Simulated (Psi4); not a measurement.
# GeNH4Cl (SMILES [NH2][GeH2][Cl]): wB97M-V/cc-pVDZ

Aim: the vertical ionisation energy of GeNH4Cl at wB97M-V/cc-pVDZ, from 2 runs. 

Program for the calculation: Psi4 1.11.

1 further run of the same task is left out (set aside as unsound or not needed).

## (1) The system as given

GeNH4Cl has 7 atoms, charge 0, and is taken as a singlet. As SMILES, `[NH2][GeH2][Cl]`. The coordinates come from a PBE0-D4/def2-TZVP relaxation. This is one conformer, not always the lowest.

Bond lengths: N1–Ge2 1.818 Å, Ge2–Cl3 2.176 Å, N1–H4 1.010 Å, N1–H5 1.010 Å, Ge2–H6 1.530 Å, Ge2–H7 1.530 Å. Angles: N1–Ge2–Cl3 112.8°, N1–Ge2–H6 108.7°, N1–Ge2–H7 108.7°, Cl3–Ge2–H6 105.8°, Cl3–Ge2–H7 105.8°, Ge2–N1–H4 115.0°, Ge2–N1–H5 115.0°, H6–Ge2–H7 115.1°, H4–N1–H5 109.1°.

## (2) A single-point energy at wB97M-V/cc-pVDZ

Input file run_ase.py:

```python
import numpy as np
from ase.calculators.psi4 import Psi4
from ase import Atoms

mol = Atoms(['N', 'Ge', 'Cl', 'H', 'H', 'H', 'H'], positions=[
    [-0.792900, 0.515500, -0.722700],
    [0.579900, 0.003300, 0.353200],
    [0.394500, -2.054600, 1.034500],
    [-1.700900, 0.526800, -0.279600],
    [-0.858900, 0.014700, -1.597700],
    [0.559300, 0.864900, 1.617200],
    [1.880200, 0.061300, -0.450600],
])
calc = Psi4(atoms=mol, method='wb97m-v', basis='cc-pVDZ', memory='1600MB', num_threads=1, charge=0, multiplicity=1, label='clgeh4n')
calc.psi4.set_options({'puream': True, 'e_convergence': 1e-09, 'd_convergence': 1e-08, 'scf_type': 'pk', 'dft_radial_points': 99, 'dft_spherical_points': 590})
mol.calc = calc

print(f'energy: {mol.get_potential_energy():.6f} eV')
```

The run is started by

```sh
$ python run_ase.py
```

clgeh4n.dat:

```text
[...]
  Running in c1 symmetry.
[...]
  Nuclear repulsion =  274.823479780225739
[...]
  Multiplicity = 1
[...]
  Nalpha       = 30
  Nbeta        = 30
[...]
    Number of basis functions: 79
[...]
   @RKS iter   1: -2593.59047269663824   -3.20405e+00   1.44144e-02 ADIIS/DIIS
[...]
   @RKS iter  12: -2594.21467224555226    1.36424e-12   4.25896e-09 DIIS
[...]
    Orbital Energies [Eh]
    ---------------------
    Doubly Occupied:
       1A   -399.414498     2A   -101.852152     3A    -50.140393
       4A    -44.546171     5A    -44.545009     6A    -44.545002
       7A    -14.515311     8A     -9.618704     9A     -7.321125
      10A     -7.315353    11A     -7.315173    12A     -6.454629
      13A     -4.590992    14A     -4.587473    15A     -4.586656
      16A     -1.381776    17A     -1.380713    18A     -1.378257
      19A     -1.375842    20A     -1.375700    21A     -0.978304
      22A     -0.917643    23A     -0.670403    24A     -0.597367
      25A     -0.500760    26A     -0.466768    27A     -0.466747
      28A     -0.406057    29A     -0.393140    30A     -0.368562
[...]
  @RKS Final Energy: -2594.21467224555226
   => Energetics <=
    Nuclear Repulsion Energy =            274.8234797802257390
    One-Electron Energy =               -4153.9947511695299909
    Two-Electron Energy =                1375.3373186719190926
    DFT Exchange-Correlation Energy =     -90.6276257427052769
    Empirical Dispersion Energy =           0.0000000000000000
    VV10 Nonlocal Energy =                  0.2469062145381284
    Total Energy =                      -2594.2146722455522649
[...]
 Multipole Moments:
 ------------------------------------------------------------------------------------
     Multipole            Electronic (a.u.)      Nuclear  (a.u.)        Total (a.u.)
 ------------------------------------------------------------------------------------
 L = 1.  Multiply by 2.5417464519 to convert [e a0] to [Debye]
 Dipole X            :          3.2820698           -3.5654866           -0.2834168
 Dipole Y            :          0.5857963           -0.0182592            0.5675371
 Dipole Z            :          1.8684306           -2.2701227           -0.4016920
 Magnitude           :                                                    0.7508528
[...]
```

The script printed:

```text
energy: -70592.176877 eV
```

Wall time 1.9 min (1 thread of Intel Xeon 6975P-C (Granite Rapids), shared host); peak memory 1.3 GiB.

## (3) The doublet cation, same level

Input file input.dat:

```
memory 1600 MB

molecule mol {
  1 2
  N     -0.792900     0.515500    -0.722700
  Ge     0.579900     0.003300     0.353200
  Cl     0.394500    -2.054600     1.034500
  H     -1.700900     0.526800    -0.279600
  H     -0.858900     0.014700    -1.597700
  H      0.559300     0.864900     1.617200
  H      1.880200     0.061300    -0.450600
  units angstrom
  symmetry c1
}

set globals {
  basis                cc-pVDZ
  reference            uks
  puream               true
  e_convergence        1e-09
  d_convergence        1e-08
  scf_type             pk
  dft_radial_points    99
  dft_spherical_points 590
  maxiter              100
}

e_tot = energy("wb97m-v")
```

The run is started by

```sh
$ psi4 -n 1 input.dat output.dat
```

output.dat:

```text
[...]
  Running in c1 symmetry.
[...]
  Nuclear repulsion =  274.823479780225739
[...]
  Multiplicity = 2
[...]
  Nalpha       = 30
  Nbeta        = 29
[...]
    Number of basis functions: 79
[...]
   @UKS iter   1: -2593.15949729896465   -2.77307e+00   1.47635e-02 DIIS/ADIIS
[...]
   @UKS iter  23: -2593.80795319870776   -3.09228e-11   2.26806e-09 DIIS
[...]
   @S^2 Observed:                7.549950013E-01
[...]
    Orbital Energies [Eh]
    ---------------------
    Alpha Occupied:
       1A   -399.644449     2A   -102.195048     3A    -50.371182
       4A    -44.777318     5A    -44.775814     6A    -44.775160
       7A    -14.710803     8A     -9.959257     9A     -7.670996
      10A     -7.656551    11A     -7.651356    12A     -6.685271
      13A     -4.823209    14A     -4.817605    15A     -4.816040
      16A     -1.614014    17A     -1.610627    18A     -1.610594
      19A     -1.605420    20A     -1.605409    21A     -1.244354
      22A     -1.165851    23A     -0.906148    24A     -0.787890
      25A     -0.752784    26A     -0.751997    27A     -0.725879
      28A     -0.675022    29A     -0.671692    30A     -0.569065
    Alpha Virtual:
[...]
  @UKS Final Energy: -2593.80795319870776
   => Energetics <=
    Nuclear Repulsion Energy =            274.8234797802257390
    One-Electron Energy =               -4138.9210970355943573
    Two-Electron Energy =                1360.4941592745615253
    DFT Exchange-Correlation Energy =     -90.4486660518893331
    Empirical Dispersion Energy =           0.0000000000000000
    VV10 Nonlocal Energy =                  0.2441708339888619
    Total Energy =                      -2593.8079531987077644
[...]
 Multipole Moments:
 ------------------------------------------------------------------------------------
     Multipole            Electronic (a.u.)      Nuclear  (a.u.)        Total (a.u.)
 ------------------------------------------------------------------------------------
 L = 1.  Multiply by 2.5417464519 to convert [e a0] to [Debye]
 Dipole X            :          3.4640062           -3.5654866           -0.1014804
 Dipole Y            :         -0.3810505           -0.0182592           -0.3993097
 Dipole Z            :          2.3605169           -2.2701227            0.0903943
 Magnitude           :                                                    0.4218028
[...]
```

Run time: 3.6 min. Hardware: 1 thread of Intel Xeon 6975P-C (Granite Rapids), shared host; peak memory 1.2 GiB.

## (4) What came out

At wB97M-V/cc-pVDZ:

| quantity | value |
| --- | --- |
| singlet GeNH4Cl: total energy | -2594.21467 Eh |
| singlet GeNH4Cl: dipole moment | 1.91 D |
| singlet GeNH4Cl: HOMO energy | -10.03 eV |
| singlet GeNH4Cl: LUMO energy | 2.55 eV |
| singlet GeNH4Cl: HOMO–LUMO gap | 12.58 eV |
| doublet cation: total energy | -2593.80795 Eh |
| doublet cation: HOMO energy (highest over α and β) | -15.47 eV |
| doublet cation: LUMO energy (lowest over α and β) | -11.39 eV |
| doublet cation: ⟨S²⟩ | 0.755 |
| vertical ionisation energy (to the doublet cation) | 11.067 eV |

What this shows: The vertical ionisation energy comes to 11.07 eV (255 kcal/mol). The negative HOMO energy of the first species, 10.03 eV, lies 1.04 eV below that difference.
